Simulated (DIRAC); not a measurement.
# KT2/dyall-v3z (X2C-1eSO, uncontracted yes) run of CAt+

Aim: the energy difference between two shapes of CAt+ at KT2/dyall-v3z (X2C-1eSO, uncontracted yes), from 2 runs. 

Program for the calculation: DIRAC 26.1 (patched).

12 further runs of the same task are left out: 1 that didn't finish, 11 set aside as unsound or not needed.

**1. The structure to begin with**

CAt+: 2 atoms, total charge +1, spin state singlet. Geometry: optimised at HF/X2C-SO.

Bond lengths: C1–At2 2.017 Å.

**2. A single-point energy at KT2/dyall-v3z (X2C-1eSO, uncontracted yes)**

Contents of mol.mol:

```
INTGRL
CAt

C   2  1           A
        6.    1
C         0.00000000      0.00000000      0.00000000
LARGE BASIS dyall.v3z
       85.    1
At        0.00000000      0.00000000      2.01683728
LARGE BASIS dyall.v3z
FINISH
```

Contents of dft.inp:

```
! energy
**DIRAC
.WAVE FUNCTION
.PROPERTIES
**HAMILTONIAN
.X2C
.NOAMFI
.DFT
KT2
**INTEGRALS
*READIN
.UNCONTRACT
**WAVE FUNCTION
.SCF
**PROPERTIES
.DIPOLE
*END OF
```

Command:

```
$ pam --inp=dft.inp --mol=mol.mol --noarch --mw=163 --aw=368
```

Output:

```text
[...]
   for large components
[...]
 Ordinary (field-free non-relativistic) Hamiltonian integrals not calculated.
[...]
Full group is:  C(oo,v)
Represented as: C2v
[...]
 * Kohn-Sham calculation using the xc functional: KT2
[...]
   Total charge of atoms =  91
[...]
 * Number of fermion irreps: 1
[...]
*** WARNING *** : 12 functions deleted due to numerical linear dependence.
[...]
It.    1    -14190.30593193      0.00D+00  0.00D+00  0.00D+00               0.17141390s   Atom. scrpot
[...]
It.   20    -22991.21180563      2.29D-10 -1.57D-07  1.62D-08   DIIS   9    4.44900000s   LL
[...]
* Convergence after   20 iterations.
[...]
                                   TOTAL ENERGY
                                   ------------
   Charge of molecule : 1
   Electronic energy                        :    -23125.025465295828
   Other contributions to the total energy
   Nuclear repulsion energy                 :       133.813659660952
[...]
   Total energy                             :    -22991.211805634877
[...]
  * Closed shell, f = 1.0000
   -3514.227688231  ( 2)       -637.518789033  ( 2)       -614.607569145  ( 2)       -516.977539740  ( 2)       -155.931586242  ( 2)
    -145.209867852  ( 2)       -123.149255603  ( 2)       -105.746944290  ( 2)       -100.609953181  ( 2)        -37.044344266  ( 2)
     -32.264719945  ( 2)        -26.753842406  ( 2)        -19.009941346  ( 2)        -17.861797905  ( 2)        -10.602308700  ( 2)
      -7.710012926  ( 2)         -7.357026449  ( 2)         -7.151674382  ( 2)         -5.434721397  ( 2)         -4.317583504  ( 2)
[...]
  * Closed shell, f = 1.0000
    -516.977500543  ( 2)       -123.148806793  ( 2)       -105.746619182  ( 2)       -100.609806507  ( 2)        -26.753019425  ( 2)
     -19.009143232  ( 2)        -17.861464116  ( 2)         -7.709687704  ( 2)         -7.356843268  ( 2)         -4.317332316  ( 2)
      -1.866725452  ( 2)         -1.700456477  ( 2)         -0.519271328  ( 2)
  * Virtual eigenvalues, f = 0.0000
[...]
  * Closed shell, f = 1.0000
    -100.609502929  ( 2)        -17.860765885  ( 2)         -7.709014563  ( 2)         -7.356474703  ( 2)         -1.699818685  ( 2)
  * Virtual eigenvalues, f = 0.0000
      -0.054173843  ( 2)          0.248401603  ( 2)          0.300568132  ( 2)          0.458599559  ( 2)          0.914071075  ( 2)
       1.551436942  ( 2)          1.592862276  ( 2)          2.195552318  ( 2)          2.241858149  ( 2)          2.472265144  ( 2)
[...]
  * Closed shell, f = 1.0000
      -7.355906016  ( 2)
  * Virtual eigenvalues, f = 0.0000
       0.309238285  ( 2)          1.587200826  ( 2)          2.195904577  ( 2)          6.188527132  ( 2)         19.039298044  ( 2)
      49.143518324  ( 2)        116.079582678  ( 2)        265.428894671  ( 2)        611.460227509  ( 2)       1479.848191432  ( 2)
[...]
* HOMO - LUMO gap:
    E(LUMO) :    -0.41944839 au (symmetry E1 )
  - E(HOMO) :    -0.51476845 au (symmetry E1 )
  ------------------------------------------
    gap     :     0.09532007 au
[...]
* Dipole moment:
          Electronic               Nuclear                  Total
          contribution             contribution             contribution
----------------------------------------------------------------------------
x         0.00000000 Debye         0.00000000 Debye         0.00000000 Debye
y         0.00000000 Debye         0.00000000 Debye         0.00000000 Debye
z        10.38567268 Debye       -10.46997417 Debye        -0.08430148 Debye
----------------------------------------------------------------------------
[...]
```

Wall time 2 min (1 thread of Arm Neoverse V1, shared host); peak memory 0.11 GiB.

**3. The distorted shape at the same level**

Contents of CAt.mol:

```
DIRAC
CAt

C   2  1 0         A
        6.    1
C         0.11070800     -0.00826000     -0.09609300
LARGE BASIS dyall.v3z
       85.    1
At        0.04950100     -0.02659700      1.93417700
LARGE BASIS dyall.v3z
FINISH
```

Edit dft.inp of step 2 so:

```diff
@@ -1,3 +1,5 @@
-! energy
+# Kramers-restricted calculation
 **DIRAC
+.TITLE
+ CAt KT2
 .WAVE FUNCTION
@@ -16,2 +18,2 @@
 .DIPOLE
-*END OF
+**END OF INPUT
```

Command:

```
$ pam --inp=dft.inp --mol=CAt.mol --noarch --mw=163 --aw=368
```

Output:

```text
[...]
   for large components
[...]
 Ordinary (field-free non-relativistic) Hamiltonian integrals not calculated.
[...]
 * Kohn-Sham calculation using the xc functional: KT2
[...]
   Total charge of atoms =  91
[...]
 * Number of fermion irreps: 1
[...]
*** WARNING *** : 12 functions deleted due to numerical linear dependence.
 >>> CPU  time used in Lwdn_a is   0.50 seconds
[...]
It.    1    -14191.08329161      0.00D+00  0.00D+00  0.00D+00               0.43430805s   Atom. scrpot
[...]
It.   20    -22991.21198216      8.33D-10 -5.00D-07  2.48D-08   DIIS   9    9.74900000s   LL
[...]
* Convergence after   20 iterations.
[...]
                                   TOTAL ENERGY
                                   ------------
   Charge of molecule : 1
   Electronic energy                        :    -23124.074521609669
   Other contributions to the total energy
   Nuclear repulsion energy                 :       132.862539450132
[...]
   Total energy                             :    -22991.211982159537
[...]
  * Closed shell, f = 1.0000
   -3514.226880418  ( 2)       -637.517954229  ( 2)       -614.606739658  ( 2)       -516.976712673  ( 2)       -516.976660832  ( 2)
    -155.930727675  ( 2)       -145.209011125  ( 2)       -123.148406344  ( 2)       -123.147937605  ( 2)       -105.746097916  ( 2)
    -105.745752589  ( 2)       -100.609107425  ( 2)       -100.608952114  ( 2)       -100.608631104  ( 2)        -37.043462774  ( 2)
     -32.263838761  ( 2)        -26.752973791  ( 2)        -26.752117354  ( 2)        -19.009072086  ( 2)        -19.008240661  ( 2)
[...]
* HOMO - LUMO gap:
    E(LUMO) :    -0.42018321 au (symmetry E1 )
  - E(HOMO) :    -0.51483918 au (symmetry E1 )
  ------------------------------------------
    gap     :     0.09465596 au
[...]
* Dipole moment:
          Electronic               Nuclear                  Total
          contribution             contribution             contribution
----------------------------------------------------------------------------
x       -23.14216117 Debye        23.40041122 Debye         0.25825005 Debye
y        10.97525450 Debye       -11.09686786 Debye        -0.12161336 Debye
z      -778.29106565 Debye       786.90176081 Debye         8.61069516 Debye
----------------------------------------------------------------------------
[...]
```

Wall time 5 min (1 thread of Arm Neoverse V1, shared host); peak memory 0.23 GiB.

**4. What came out**

At KT2/dyall-v3z (X2C-1eSO, uncontracted yes):

| quantity | value |
| --- | --- |
| first shape: total energy | -22991.21181 Eh |
| first shape: HOMO energy | -14.01 eV |
| first shape: LUMO energy | -11.41 eV |
| first shape: HOMO–LUMO gap | 2.59 eV |
| distorted shape: total energy | -22991.21198 Eh |
| distorted shape: HOMO energy | -14.01 eV |
| distorted shape: LUMO energy | -11.43 eV |
| distorted shape: HOMO–LUMO gap | 2.58 eV |
| energy change with the atoms displaced | -0.005 eV |

In words: With the atoms displaced the energy falls by 0.00 eV (0.5 kJ/mol). The first shape isn't relaxed at this level, so the change isn't measured from a minimum.
